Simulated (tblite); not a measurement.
# CH5NOSi (SMILES N[SiH]1CO1): GFN1-xTB

Aim: the vertical singlet–triplet gap of CH5NOSi at GFN1-xTB, from 2 runs. 

The calculation is run with tblite 0.8.0.

33 further runs of the same task are left out: 33 set aside as unsound or not needed.

## Step 1: The system as given

The species is CH5NOSi (9 atoms), meant as a singlet with charge 0. As SMILES, `N[SiH]1CO1`. Geometry: relaxed at GFN2-xTB. This is one conformer, not always the lowest.

Bond lengths: N1–Si2 1.710 Å, Si2–C3 1.847 Å, Si2–O4 1.638 Å, C3–O4 1.483 Å, N1–H5 1.007 Å, N1–H6 1.005 Å, Si2–H7 1.442 Å, C3–H8 1.081 Å, C3–H9 1.082 Å. Some angles: N1–Si2–C3 125.4°, N1–Si2–O4 116.1°, C3–Si2–O4 49.9°, Si2–C3–O4 57.7°, Si2–O4–C3 72.4°, N1–Si2–H7 112.5°, C3–Si2–H7 119.4°, O4–Si2–H7 118.2°, Si2–N1–H5 119.8°, Si2–N1–H6 120.6°.

## Step 2: Energy and forces at GFN1-xTB

Contents of job.py:

```python
"""GFN1-xTB energy and gradient"""
import json
import numpy as np
from tblite.interface import Calculator

symbols = ["N", "Si", "C", "O", "H", "H", "H", "H", "H"]
numbers = np.array([7, 14, 6, 8, 1, 1, 1, 1, 1])
positions = np.array([
    [-0.833800, 1.129670, 0.977500],
    [0.457600, 0.189300, 0.367000],
    [0.363540, -0.939300, -1.092170],
    [0.203780, -1.427560, 0.299000],
    [-1.758960, 0.735880, 1.029960],
    [-0.865200, 2.121080, 0.816770],
    [1.744560, 0.657960, 0.819040],
    [1.234250, -1.379520, -1.557480],
    [-0.545770, -1.087510, -1.659610],
]) / 0.5291772  # angstrom to bohr

xtb = Calculator("GFN1-xTB", numbers, positions, charge=0, uhf=0)
xtb.set("accuracy", 0.1)
xtb.add("spin-polarization", 1.0)
wfn = xtb.singlepoint()

print(f"total energy: {wfn.get('energy'):.8f} Eh")
eps = np.atleast_2d(wfn.get("orbital-energies")) * 27.211386
occ = np.atleast_2d(wfn.get("orbital-occupations"))
filled = occ.sum(axis=0) if eps.shape[0] == 1 else occ[0]
homo = np.nonzero(filled > 0.5)[0].max()
print(f"HOMO {eps[0, homo]:.4f} eV")
if homo + 1 < eps.shape[1]:
    print(f"LUMO {eps[0, homo + 1]:.4f} eV, gap {eps[0, homo + 1] - eps[0, homo]:.4f} eV")
mu = wfn.get("dipole") * 2.541746
print(f"|mu|: {np.linalg.norm(mu):.4f} D, components " + " ".join(f"{c:.4f}" for c in mu))
q = wfn.get("charges")
g = wfn.get("gradient")
print("atom     charge      dE/dx        dE/dy        dE/dz   (Eh/bohr)")
for i, s in enumerate(symbols):
    print(f"{s:<2}{i + 1:<3} {q[i]:9.4f} {g[i, 0]:12.7f} {g[i, 1]:12.7f} {g[i, 2]:12.7f}")
print(f"gradient norm {np.linalg.norm(g):.6f} Eh/bohr")
out = {k: np.asarray(wfn.get(k)).tolist() for k in ("energy", "gradient", "charges", "dipole", "orbital-energies", "orbital-occupations")}
out.update(symbols=symbols, positions=(positions * 0.529177210903).tolist())
json.dump(out, open("results.json", "w"))
```

The run is started by

```bash
$ python job.py
```

Standard output:

```text
------------------------------------------------------------
  cycle        total energy    energy error   density error
------------------------------------------------------------
      1     -14.41553402498  -1.4550484E+01   4.4486326E-01
      2     -14.60303817731  -1.8750415E-01   2.3167204E-01
      3     -14.60270497839   3.3319892E-04   9.5201047E-02
      4     -14.60517065779  -2.4656794E-03   2.7589580E-02
      5     -14.60872689655  -3.5562388E-03   5.5163633E-03
      6     -14.60877532836  -4.8431817E-05   1.1777565E-03
      7     -14.60878114144  -5.8130783E-06   4.6457825E-04
      8     -14.60878243687  -1.2954289E-06   3.4309314E-05
      9     -14.60878243992  -3.0519018E-09   7.9240811E-06
     10     -14.60878244001  -8.9539043E-11   2.8573777E-06
     11     -14.60878244004  -2.7709390E-11   3.1054810E-07
------------------------------------------------------------

 total:                                   0.007 sec
total energy: -14.60878244 Eh
HOMO -10.6644 eV
LUMO -5.1261 eV, gap 5.5383 eV
|mu|: 3.7488 D, components -1.1162 3.4791 -0.8386
atom     charge      dE/dx        dE/dy        dE/dz   (Eh/bohr)
N 1     -0.4729   -0.0049146    0.0035751    0.0086145
Si2      0.4081   -0.0035523    0.0035734    0.0067800
C 3      0.0772   -0.0043358   -0.0228365    0.0071104
O 4     -0.4448    0.0010564    0.0076310   -0.0220813
H 5      0.2239    0.0022855   -0.0029819   -0.0032685
H 6      0.2081    0.0037629   -0.0023176   -0.0052017
H 7     -0.0326    0.0043514    0.0019399   -0.0011168
H 8      0.0161   -0.0017525    0.0065183    0.0046157
H 9      0.0169    0.0030990    0.0048984    0.0045477
gradient norm 0.039202 Eh/bohr
```

Wall time 0.16 s (1 thread of Intel Xeon at 2.70GHz, shared host).

## Step 3: The triplet, same level

Contents of calc.py:

```python
import json
import numpy as np
from ase import Atoms
from tblite.ase import TBLite
from ase.units import Hartree
from ase.units import Debye

mol = Atoms(
    symbols=["N", "Si", "C", "O", "H", "H", "H", "H", "H"],
    positions=[
        [-0.833800, 1.129670, 0.977500],
        [0.457600, 0.189300, 0.367000],
        [0.363540, -0.939300, -1.092170],
        [0.203780, -1.427560, 0.299000],
        [-1.758960, 0.735880, 1.029960],
        [-0.865200, 2.121080, 0.816770],
        [1.744560, 0.657960, 0.819040],
        [1.234250, -1.379520, -1.557480],
        [-0.545770, -1.087510, -1.659610],
    ],
)
start = mol.get_positions()

mol.calc = TBLite(
    method="GFN1-xTB",
    multiplicity=3,
    accuracy=0.1,
    spin_polarization=1.0,
)
print(f"Potential energy: {mol.get_potential_energy() / Hartree:.6f} Eh")
print(f"Dipole: {np.linalg.norm(mol.get_dipole_moment()) / Debye:.4f} D")
print("Charges:", np.round(mol.get_charges(), 4))
print("Forces (eV/angstrom):")
for a, F in zip(mol, mol.get_forces()):
    print(f"{a.symbol:<2} {F[0]:11.6f} {F[1]:11.6f} {F[2]:11.6f}")
json.dump(dict(energy=mol.get_potential_energy(), forces=mol.get_forces().tolist(), dipole=mol.get_dipole_moment().tolist(), charges=mol.get_charges().tolist(),
               symbols=mol.get_chemical_symbols(), start=start.tolist(), final=mol.positions.tolist()), open("results.json", "w"))
```

The run is started by

```bash
$ python calc.py
```

Standard output:

```text
------------------------------------------------------------
  cycle        total energy    energy error   density error
------------------------------------------------------------
      1     -14.21499741940  -1.4349947E+01   4.5269224E-01
      2     -14.34887856982  -1.3388115E-01   2.5330049E-01
      3     -14.34003431712   8.8442527E-03   1.7830542E-01
      4     -14.40034738114  -6.0313064E-02   4.4548384E-02
      5     -14.40317691435  -2.8295332E-03   2.8350816E-02
      6     -14.40399263543  -8.1572108E-04   1.1376445E-02
      7     -14.40395344188   3.9193554E-05   6.9329129E-03
      8     -14.40404009880  -8.6656929E-05   1.6161719E-03
      9     -14.40403994526   1.5354590E-07   1.3587359E-03
     10     -14.40404355523  -3.6099694E-06   3.4637090E-04
     11     -14.40404379778  -2.4255014E-07   2.0060928E-04
     12     -14.40404389096  -9.3183342E-08   3.5568351E-05
     13     -14.40404389500  -4.0373003E-09   1.1150449E-05
     14     -14.40404389523  -2.3286617E-10   4.4003504E-06
     15     -14.40404389530  -6.6380679E-11   9.2298362E-07
------------------------------------------------------------

 total:                                   0.015 sec
Potential energy: -14.404044 Eh
Dipole: 2.1959 D
Charges: [-0.4103  0.2757  0.1762 -0.4123  0.2009  0.1555 -0.0521  0.036   0.0305]
Forces (eV/angstrom):
N    -1.429773   -0.329261    1.126430
Si    1.917288    4.967748    0.103585
C    -0.703979   -4.820343   -1.380935
O     0.019983    0.592231   -1.291896
H    -0.230409    0.189943    0.316594
H    -0.037805   -0.008456    0.047389
H     0.355720   -0.895291    1.309236
H     0.251318    0.174774   -0.115704
H    -0.142343    0.128655   -0.114700
```

It took 0.41 s on 1 thread of Intel Xeon at 2.70GHz, shared host.

## Step 4: Results

At GFN1-xTB:

| quantity | value |
| --- | --- |
| singlet: total energy | -14.60878 Eh |
| singlet: dipole moment | 3.75 D |
| singlet: HOMO energy | -10.66 eV |
| singlet: LUMO energy | -5.13 eV |
| singlet: HOMO–LUMO gap | 5.54 eV |
| singlet: largest force on an atom | 1.250 eV/Å |
| triplet: total energy | -14.40404 Eh |
| triplet: dipole moment | 2.20 D |
| triplet: largest force on an atom | 5.326 eV/Å |
| vertical energy of the triplet above the singlet | 5.571 eV |

What this shows: At this shape the triplet lies 5.57 eV (538 kJ/mol) above the singlet. The largest force (singlet) is 1.25 eV/Å: the shape isn't a stationary point for this species at this level.
